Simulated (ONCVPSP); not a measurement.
# Pseudopotential generation for Ge: ONCV, PBE

Task: generate the file, and judge it by its errors in other configurations, its logarithmic derivatives, its ghosts and its cutoff.

The numbers are computed with ONCVPSP 4.0.1.1 (patched build) (PBE, scalar-relativistic, spin-unpolarised reference atom).

**1. Settings**

Typed settings, in words:

* element: germanium (Ge, Z = 32)
* type: optimised norm-conserving Vanderbilt (ONCV)
* frozen core: [Ne]
* valence charge: 22
* reference configuration: 3s2 3p6 3d10 4s2 4p2
* partial waves: 3s+4s: rc 0.95 bohr, ncon 4, nbas 7, qcut 16.2 1/bohr, 2 projectors; 3p+4p: rc 1.25 bohr, ncon 3, nbas 6, qcut 14 1/bohr, 3 projectors, debl 2.1 Ha; 3d: rc 0.80 bohr, ncon 5, nbas 9, qcut 19.2 1/bohr, 2 projectors, debl 3.8 Ha; f scattering state at 0.17 Ha: rc 1.20 bohr, ncon 3, nbas 7, qcut 10.4 1/bohr, 2 projectors, debl 0.4 Ha
* local potential: polynomial inside 0.80 bohr (lpopt 5, dvloc0 2 Ha)
* core correction: Teter function, fcfact 1.75, rcfact 1.6

The outer shells as boxes (Hund's rule for the drawing; the calculation is spin-unpolarised):

```
[Ne] core
3s [↑↓]
3p [↑↓][↑↓][↑↓]
3d [↑↓][↑↓][↑↓][↑↓][↑↓]
4s [↑↓]
4p [↑ ][↑ ][  ]
```

**2. Generation**

The input, Ge.dat:

```
# ATOM AND REFERENCE CONFIGURATION
# atsym  z   nc   nv     iexc    psfile
  Ge 32.00    3    5        4      upf
#
#   n    l    f
    1    0    2.00
    2    0    2.00
    2    1    6.00
    3    0    2.00
    3    1    6.00
    3    2   10.00
    4    0    2.00
    4    1    2.00
#
# PSEUDOPOTENTIAL AND OPTIMIZATION
# lmax
    3
#
#   l,   rc,      ep,       ncon, nbas, qcut
    0    0.95    0.00    4    7   16.20
    1    1.25    0.00    3    6   14.00
    2    0.80    0.00    5    9   19.20
    3    1.20    0.17    3    7   10.40
#
# LOCAL POTENTIAL
# lloc, lpopt,  rc(5),   dvloc0
    4    5    0.80    2.00
#
# VANDERBILT-KLEINMAN-BYLANDER PROJECTORs
# l, nproj, debl
    0    2    2.30
    1    3    2.10
    2    2    3.80
    3    2    0.40
#
# MODEL CORE CHARGE
# icmod, fcfact, rcfact
    3    1.75    1.60
#
# LOG DERIVATIVE ANALYSIS
# epsh1, epsh2, depsh
   -8.00    5.00    0.04
#
# OUTPUT GRID
# rlmax, drl
    6.00    0.01
#
# TEST CONFIGURATIONS
# ncnf
    4
# nvcnf
#   n    l    f
    5
    3    0    2.00
    3    1    6.00
    3    2   10.00
    4    0    2.00
    4    1    1.00
#
    5
    3    0    2.00
    3    1    6.00
    3    2   10.00
    4    0    2.00
    4    1    0.00
#
    5
    3    0    2.00
    3    1    6.00
    3    2   10.00
    4    0    1.00
    4    1    0.00
#
    5
    3    0    2.00
    3    1    6.00
    3    2   10.00
    4    0    1.00
    4    1    3.00
#
```

Run with:

```sh
$ oncvpsp.x < Ge.dat > Ge.out
```

The output, Ge.out (without the consistency checks and plot data):

```text
ONCVPSP  (Optimized Norm-Conservinng Vanderbilt PSeudopotential)
scalar-relativistic version 4.0.1.1, modified

#   n    l    f        energy (Ha)
    1    0    2.00    -4.0281571E+02
    2    0    2.00    -5.0412488E+01
    2    1    6.00    -4.4051811E+01
    3    0    2.00    -6.1919266E+00
    3    1    6.00    -4.2489733E+00
    3    2   10.00    -1.0771536E+00
    4    0    2.00    -4.3112376E-01
    4    1    2.00    -1.4315416E-01

Reference configufation results
  iterations    25
  all-electron total energy (Ha)   -2.09883316D+03

Begin loop to  construct optimized pseudo wave functions
and semi-local pseudopoentials for all angular momenta

Calculating optimized projector #   1

 for l=   0

    Fraction of norm inside rc  0.910601
    Optimizing pswf for qcut=  16.21 a_B^-1,  ecut= 131.40 Ha
    Residual kinetic energy error=  1.44D-07 Ha

    Energy error per electron        Cutoff
         Ha          eV             Ha
         0.01000     0.27211       64.60
         0.00100     0.02721       82.20
         0.00010     0.00272       97.31
         0.00001     0.00027      109.62

Calculating optimized projector #   2

 for l=   0

    Fraction of norm inside rc  0.041131
    Optimizing pswf for qcut=  16.21 a_B^-1,  ecut= 131.40 Ha
    Residual kinetic energy error=  2.36D-08 Ha

    Energy error per electron        Cutoff
         Ha          eV             Ha
         0.01000     0.27211       48.65
         0.00100     0.02721       70.76
         0.00010     0.00272       88.54
         0.00001     0.00027      103.26

   Wellstate for l =  1  n =  5
     eigenvalue =   1.9568
     asymptotic potential =   2.4568
     half-point radius =  2.7196

Calculating optimized projector #   1

 for l=   1

    Fraction of norm inside rc  0.972946
    Optimizing pswf for qcut=  14.01 a_B^-1,  ecut=  98.18 Ha
    Residual kinetic energy error=  1.47D-08 Ha

    Energy error per electron        Cutoff
         Ha          eV             Ha
         0.01000     0.27211       42.70
         0.00100     0.02721       52.49
         0.00010     0.00272       60.70
         0.00001     0.00027       67.06

Calculating optimized projector #   2

 for l=   1

    Fraction of norm inside rc  0.041912
    Optimizing pswf for qcut=  14.01 a_B^-1,  ecut=  98.18 Ha
    Residual kinetic energy error=  9.74D-11 Ha

    Energy error per electron        Cutoff
         Ha          eV             Ha
         0.01000     0.27211       30.55
         0.00100     0.02721       43.55
         0.00010     0.00272       55.06
         0.00001     0.00027       64.97

Calculating optimized projector #   3

 for l=   1

    Fraction of norm inside rc  0.097862
    Optimizing pswf for qcut=  14.01 a_B^-1,  ecut=  98.18 Ha
    Residual kinetic energy error=  6.52D-10 Ha

    Energy error per electron        Cutoff
         Ha          eV             Ha
         0.01000     0.27211       36.68
         0.00100     0.02721       49.46
         0.00010     0.00272       60.80
         0.00001     0.00027       70.57

   Wellstate for l =  2  n =  5
     eigenvalue =   2.7228
     asymptotic potential =   3.2228
     half-point radius =  2.7547

Calculating optimized projector #   1

 for l=   2

    Fraction of norm inside rc  0.654873
    Optimizing pswf for qcut=  19.18 a_B^-1,  ecut= 183.89 Ha
    Residual kinetic energy error=  5.14D-05 Ha

    Energy error per electron        Cutoff
         Ha          eV             Ha
         0.01000     0.27211      135.34
         0.00100     0.02721      158.20
         0.00010     0.00272      177.55
         0.00001     0.00027      403.52

Calculating optimized projector #   2

 for l=   2

    Fraction of norm inside rc  0.043570
    Optimizing pswf for qcut=  19.18 a_B^-1,  ecut= 183.89 Ha
    Residual kinetic energy error=  2.10D-05 Ha

    Energy error per electron        Cutoff
         Ha          eV             Ha
         0.01000     0.27211      116.52
         0.00100     0.02721      147.18
         0.00010     0.00272      170.05
         0.00001     0.00027      199.84

   Wellstate for l =  3  n =  4
     eigenvalue =   0.1700
     asymptotic potential =   0.6700
     half-point radius = 16.1590

   Wellstate for l =  3  n =  5
     eigenvalue =   0.5700
     asymptotic potential =   1.0700
     half-point radius =  9.7828

Calculating optimized projector #   1

 for l=   3

    Fraction of norm inside rc  0.000012
    Optimizing pswf for qcut=  10.40 a_B^-1,  ecut=  54.11 Ha
    Residual kinetic energy error=  4.75D-10 Ha

    Energy error per electron        Cutoff
         Ha          eV             Ha
         0.01000     0.27211        0.36
         0.00100     0.02721        0.84
         0.00010     0.00272        2.29
         0.00001     0.00027        6.99

Calculating optimized projector #   2

 for l=   3

    Fraction of norm inside rc  0.000565
    Optimizing pswf for qcut=  10.40 a_B^-1,  ecut=  54.11 Ha
    Residual kinetic energy error=  2.65D-08 Ha

    Energy error per electron        Cutoff
         Ha          eV             Ha
         0.01000     0.27211        1.83
         0.00100     0.02721        5.26
         0.00010     0.00272       15.39
         0.00001     0.00027       29.15

Construct Vanderbilt / Kleinmman-Bylander projectors

B matrix Hermiticity error, ll=   0
   1   2    1.0349E-03

  Orthonormal projector coefficients  3.2808E+01  3.0822E+00

B matrix Hermiticity error, ll=   1
   1   2    4.5851E-04
   1   3   -9.5095E-04
   2   3    8.6245E-05

  Orthonormal projector coefficients  3.8300E+00 -9.5225E-01 -8.6345E-02

B matrix Hermiticity error, ll=   2
   1   2   -5.7898E-04

  Orthonormal projector coefficients -2.9882E+01 -7.3442E+00

B matrix Hermiticity error, ll=   3
   1   2    5.4161E-09

  Orthonormal projector coefficients -6.9642E+00 -1.0678E+00

Model core correction analysis
  based on d2Exc/dn_idn_j

d2excae - all-electron derivatives

   -4.648929D-02   -4.352233D-02   -3.467127D-02   -2.695148D-03
   -1.221548D-03
   -4.352246D-02   -4.229307D-02   -3.426793D-02   -3.107600D-03
   -1.380043D-03
   -3.467157D-02   -3.426811D-02   -3.327379D-02   -5.844769D-03
   -2.590945D-03
   -2.695004D-03   -3.107385D-03   -5.844301D-03   -3.187473D-02
   -2.444178D-02
   -1.221536D-03   -1.380006D-03   -2.590760D-03   -2.444037D-02
   -2.623767D-02

d2excps - pseudofunction derivatives with no core correction

   -4.584524D-02   -4.397601D-02   -3.894537D-02   -2.745548D-03
   -1.302888D-03
   -4.397596D-02   -4.242664D-02   -3.782556D-02   -3.132033D-03
   -1.391720D-03
   -3.894550D-02   -3.782566D-02   -3.593882D-02   -6.160116D-03
   -2.748907D-03
   -2.745369D-03   -3.131812D-03   -6.159656D-03   -3.187648D-02
   -2.444573D-02
   -1.302867D-03   -1.391681D-03   -2.748726D-03   -2.444432D-02
   -2.623835D-02

rms 2nd derivative error    1.674066E-03

rmatch, rhocmatch    0.2987  144.4115

Teter function model core charge with specified parameters

d2excps - pseudofunction derivatives with core correction

   -4.345168D-02   -4.191052D-02   -3.677671D-02   -2.524102D-03
   -1.192478D-03
   -4.191056D-02   -4.076900D-02   -3.599093D-02   -2.941527D-03
   -1.303469D-03
   -3.677686D-02   -3.599105D-02   -3.385944D-02   -5.968744D-03
   -2.656714D-03
   -2.523946D-03   -2.941303D-03   -5.968278D-03   -3.185692D-02
   -2.443598D-02
   -1.192460D-03   -1.303429D-03   -2.656530D-03   -2.443458D-02
   -2.623385D-02

rms 2nd derivative error    1.132400E-03

Pseudoatom total energy -293.148907

Diagnostic tests using Vanderbilt-Kleinman-Bylander pseudopotentials
  1 or more projectors used as specified by nproj input data

   l    rcore       rmatch      e in        delta e   norm test  slope test

   0   0.9534557   0.9824047  -6.1919266   0.0001279   1.0002155   1.0002278
   0   0.9534557   0.9824047  -0.4311238   0.0000373   1.0001687   1.0000930

   1   1.2554737   1.2935926  -4.2489733  -0.0000149   1.0002792   1.0002632
   1   1.2554737   1.2935926  -0.1431542   0.0000095   1.0000679   1.0000459
   1   1.2554737   1.2935926   1.9568458   0.0001043   1.0002975   1.0002975

   2   0.8016025   0.8259409  -1.0771536  -0.0000230   1.0002278   1.0002479
   2   0.8016025   0.8259409   2.7228464  -0.0000251   1.0005701   1.0005701

   3   1.2039869   1.2405425   0.1700000  -0.0000324   1.0000726   1.0000726
   3   1.2039869   1.2405425   0.5700000  -0.0000247   1.0000810   1.0000810

 Testing for bound ghosts
   n   l    E NL Schr. Eq   E Basis Diag.   E Cutoff

   1   0       -6.191799       -6.191788    208.59
   2   0       -0.431086       -0.145646    208.59

   2   1       -4.248988       -4.248985    142.55
   3   1       -0.143145        0.012893    142.55

   3   2       -1.077177       -1.061442    689.40

 Testing for highly-localized positive-energy ghosts
       l    <radius>/rc     E Basis Diag.   E Cutoff

Test configuration 0

   n   l     f        eae           eps        diff
   1   0  2.0000 -402.81570560
   2   0  2.0000  -50.41248757
   2   1  6.0000  -44.05181077
   3   0  2.0000   -6.19192659   -6.19179872    1.28D-04
   3   1  6.0000   -4.24897334   -4.24898829   -1.49D-05
   3   2 10.0000   -1.07715362   -1.07717658   -2.30D-05
   4   0  2.0000   -0.43112376   -0.43108642    3.73D-05
   4   1  2.0000   -0.14315416   -0.14314462    9.55D-06

    Total energies and differences
      AE_ref= -2.09883316D+03  AE_tst= -2.09883316D+03  dif=  0.00D+00
      PS_ref= -2.93148907D+02  PS_tst= -2.93148907D+02  dif= -3.41D-13
      PSP excitation error=  3.41D-13

Test configuration 1

   n   l     f        eae           eps        diff
   1   0  2.0000 -403.15060002
   2   0  2.0000  -50.74465659
   2   1  6.0000  -44.38432619
   3   0  2.0000   -6.52362329   -6.52344059    1.83D-04
   3   1  6.0000   -4.58069972   -4.58064552    5.42D-05
   3   2 10.0000   -1.40818962   -1.40822798   -3.84D-05
   4   0  2.0000   -0.72980429   -0.72975629    4.80D-05
   4   1  1.0000   -0.41315242   -0.41313319    1.92D-05

    Total energies and differences
      AE_ref= -2.09883316D+03  AE_tst= -2.09855959D+03  dif=  2.74D-01
      PS_ref= -2.93148907D+02  PS_tst= -2.92875315D+02  dif=  2.74D-01
      PSP excitation error= -2.19D-05

Test configuration 2

   n   l     f        eae           eps        diff
   1   0  2.0000 -403.55957955
   2   0  2.0000  -51.14734444
   2   1  6.0000  -44.78776752
   3   0  2.0000   -6.92516083   -6.92487797    2.83D-04
   3   1  6.0000   -4.98220147   -4.98201370    1.88D-04
   3   2 10.0000   -1.80786425   -1.80795381   -8.96D-05
   4   0  2.0000   -1.07491036   -1.07484433    6.60D-05

    Total energies and differences
      AE_ref= -2.09883316D+03  AE_tst= -2.09799220D+03  dif=  8.41D-01
      PS_ref= -2.93148907D+02  PS_tst= -2.92307881D+02  dif=  8.41D-01
      PSP excitation error= -7.23D-05

Test configuration 3

   n   l     f        eae           eps        diff
   1   0  2.0000 -404.08879965
   2   0  2.0000  -51.66384468
   2   1  6.0000  -45.30535013
   3   0  2.0000   -7.44173834   -7.44137140    3.67D-04
   3   1  6.0000   -5.49827965   -5.49800077    2.79D-04
   3   2 10.0000   -2.31871468   -2.31900245   -2.88D-04
   4   0  1.0000   -1.48670540   -1.48661067    9.47D-05

    Total energies and differences
      AE_ref= -2.09883316D+03  AE_tst= -2.09671363D+03  dif=  2.12D+00
      PS_ref= -2.93148907D+02  PS_tst= -2.91029249D+02  dif=  2.12D+00
      PSP excitation error= -1.35D-04

Test configuration 4

   n   l     f        eae           eps        diff
   1   0  2.0000 -402.88231889
   2   0  2.0000  -50.47638987
   2   1  6.0000  -44.11572528
   3   0  2.0000   -6.25782971   -6.25771448    1.15D-04
   3   1  6.0000   -4.31469004   -4.31476365   -7.36D-05
   3   2 10.0000   -1.14104686   -1.14114733   -1.00D-04
   4   0  1.0000   -0.46624101   -0.46619865    4.24D-05
   4   1  3.0000   -0.16843102   -0.16841960    1.14D-05

    Total energies and differences
      AE_ref= -2.09883316D+03  AE_tst= -2.09854017D+03  dif=  2.93D-01
      PS_ref= -2.93148907D+02  PS_tst= -2.92855928D+02  dif=  2.93D-01
      PSP excitation error=  4.09D-06
```

Wall time 6.6 s (1 thread of Neoverse-V1, shared host).

All-electron and pseudo partial waves u(r) = r·R(r), from the program's wave files:

| r (bohr) | 3d AE | 3d PS |
| --- | --- | --- |
| 0.062 | 0.0567 | 0.0162 |
| 0.125 | 0.2602 | 0.1187 |
| 0.188 | 0.5231 | 0.3390 |
| 0.250 | 0.7610 | 0.6287 |
| 0.312 | 0.9435 | 0.9081 |
| 0.375 | 1.0663 | 1.1098 |
| 0.438 | 1.1320 | 1.2024 |
| 0.500 | 1.1520 | 1.2069 |
| 0.562 | 1.1397 | 1.1661 |
| 0.625 | 1.1044 | 1.1113 |
| 0.688 | 1.0544 | 1.0550 |
| 0.750 | 0.9969 | 0.9967 |
| 0.812 | 0.9354 | 0.9352 |
| 0.875 | 0.8715 | 0.8713 |
| 0.938 | 0.8082 | 0.8080 |
| 1.000 | 0.7479 | 0.7477 |
| 1.062 | 0.6902 | 0.6900 |
| 1.125 | 0.6347 | 0.6346 |
| 1.188 | 0.5827 | 0.5826 |
| 1.250 | 0.5350 | 0.5349 |
| 1.312 | 0.4907 | 0.4906 |
| 1.375 | 0.4490 | 0.4489 |
| 1.438 | 0.4106 | 0.4105 |
| 1.500 | 0.3759 | 0.3758 |
| 1.562 | 0.3439 | 0.3438 |
| 1.625 | 0.3141 | 0.3140 |

Densities times 4π (e/bohr³); a dash where the program caps the true core:

| r (bohr) | pseudo valence | true core | model core |
| --- | --- | --- | --- |
| 0.062 | 12.25 | – | 239.6 |
| 0.188 | 69.27 | – | 153.8 |
| 0.312 | 145.8 | 112.4 | 61.73 |
| 0.438 | 138.5 | 8.989 | 13.45 |
| 0.562 | 89.05 | 0.6955 | 1.236 |
| 0.688 | 49.3 | 0.051 | 0.007667 |
| 0.812 | 25.76 | 0.003904 | 0.005013 |
| 0.938 | 13.12 | 0.0002881 | 5.707e-05 |
| 1.062 | 7.032 | 2.279e-05 | 0.0002293 |
| 1.188 | 4.009 | 1.759e-06 | 8.423e-07 |
| 1.312 | 2.51 | 1e-07 | 2.332e-05 |
| 1.438 | 1.696 | 0 | 3.104e-08 |
| 1.562 | 1.237 | 0 | 0 |

**3. Transferability, from the output's test configurations**

Energies count from the reference configuration 3s2 3p6 3d10 4s2 4p2; the error is all-electron less pseudo.

```tsv
valence configuration	charge	ΔE all-electron (eV)	error AE − PS (meV)
3s2 3p6 3d10 4s2 4p1	+1	7.444	-0.6
3s2 3p6 3d10 4s2 4p0	+2	22.884	-2.0
3s2 3p6 3d10 4s1 4p0	+3	57.675	-3.7
3s2 3p6 3d10 4s1 4p3	0	7.972	+0.1
```

**4. Does it scatter like the atom?**

Taken from the files of the generation run. The phase is arctan(r·R′/R) of the radial function R, unwrapped, with energies in Ha. A pole is an energy at which the radial function vanishes at the test radius. The pseudo phase is shifted by a multiple of π to meet the all-electron one at the reference energy. Levels narrower than the energy grid can be missing from the poles. The last column is the largest difference on the grid between −0.5 and +0.5 Ha.

```tsv
channel	radius (bohr)	reference (Ha)	poles AE	poles PS	window around the reference with phases within 0.05 rad (Ha)	largest difference near zero (rad)
s	0.96	-0.43	-4.51	-4.51	the whole range	0.000
p	1.27	-0.14	-3.89	-3.89	the whole range	0.000
d	0.81	-1.08	2.46	2.46	the whole range	0.000
f	1.22	0.17	none	none	the whole range	0.000
```

Phases (rad) along the scan:

| E (Ha) | p AE | p PS | d AE | d PS |
| --- | --- | --- | --- | --- |
| -7.96 | 1.271 | 1.271 | 1.034 | 1.034 |
| -7.24 | 1.236 | 1.236 | 0.977 | 0.977 |
| -6.52 | 1.182 | 1.182 | 0.902 | 0.902 |
| -5.80 | 1.073 | 1.073 | 0.799 | 0.799 |
| -5.08 | 0.685 | 0.685 | 0.653 | 0.653 |
| -4.36 | -1.198 | -1.198 | 0.437 | 0.437 |
| -3.64 | -1.655 | -1.655 | 0.122 | 0.122 |
| -2.92 | -1.794 | -1.794 | -0.277 | -0.277 |
| -2.20 | -1.891 | -1.891 | -0.665 | -0.665 |
| -1.48 | -1.992 | -1.992 | -0.959 | -0.959 |
| -0.76 | -2.127 | -2.127 | -1.160 | -1.160 |
| -0.04 | -2.340 | -2.339 | -1.300 | -1.300 |
| 0.68 | -2.715 | -2.715 | -1.402 | -1.402 |
| 1.40 | -3.298 | -3.298 | -1.481 | -1.481 |
| 2.12 | -3.835 | -3.835 | -1.544 | -1.544 |
| 2.84 | -4.154 | -4.154 | -1.599 | -1.599 |
| 3.56 | -4.333 | -4.333 | -1.649 | -1.649 |
| 4.28 | -4.443 | -4.443 | -1.696 | -1.696 |
| 5.00 | -4.517 | -4.517 | -1.742 | -1.742 |

**5. Convergence and ghost test**

Read off the output, the cutoffs (Ha) at which the residual kinetic energy of the hardest occupied pseudo-wave falls to 1 and 0.1 mHa per electron: 158 Ha and 178 Ha.

The program's own ghost test: no bound ghost flagged; no localised positive-energy state flagged.

Cutoff (Ha) at which the first wave of each channel reaches a given error (Ha per electron):

| error | s | p | d | f |
| --- | --- | --- | --- | --- |
| 1.0e-02 | 64.6 | 42.7 | 135.3 | 0.4 |
| 3.2e-03 | 74.0 | 47.8 | 147.8 | 0.5 |
| 1.0e-03 | 82.2 | 52.5 | 158.2 | 0.8 |
| 3.2e-04 | 90.1 | 56.8 | 168.0 | 1.3 |
| 1.0e-04 | 97.3 | 60.7 | 177.6 | 2.3 |
| 3.2e-05 | 103.8 | 64.0 | 217.9 | 3.9 |
| 1.0e-05 | 109.6 | 67.1 | 403.5 | 7.0 |

**6. Outcome**

| quantity | value |
| --- | --- |
| cutoffs for 1 and 0.1 mHa per electron, occupied waves | 158 Ha and 178 Ha |
| bound ghosts | none found |
| GHOST(+) flags | none at low energy |
| largest test error (AE − PS) | -3.7 meV, for 3s2 3p6 3d10 4s1 4p0 |
| largest phase difference near zero energy, channels read | 0.000 rad |
| rms error of d²Exc/dn², without and with the model core | 1.67 and 1.13 mHa |

**Reading.** By total energies transferability is very good: the largest error is 3.7 meV on 57.7 eV, for 3s2 3p6 3d10 4s1 4p0. By its cutoff, 158 Ha for the looser tolerance, it is very hard. At the looser tolerance the 3d wave is the slowest; 3s needs 82 Ha. No bound ghost shows below the valence levels. Near zero energy the phases of the channels with partial waves agree within 0.001 rad.
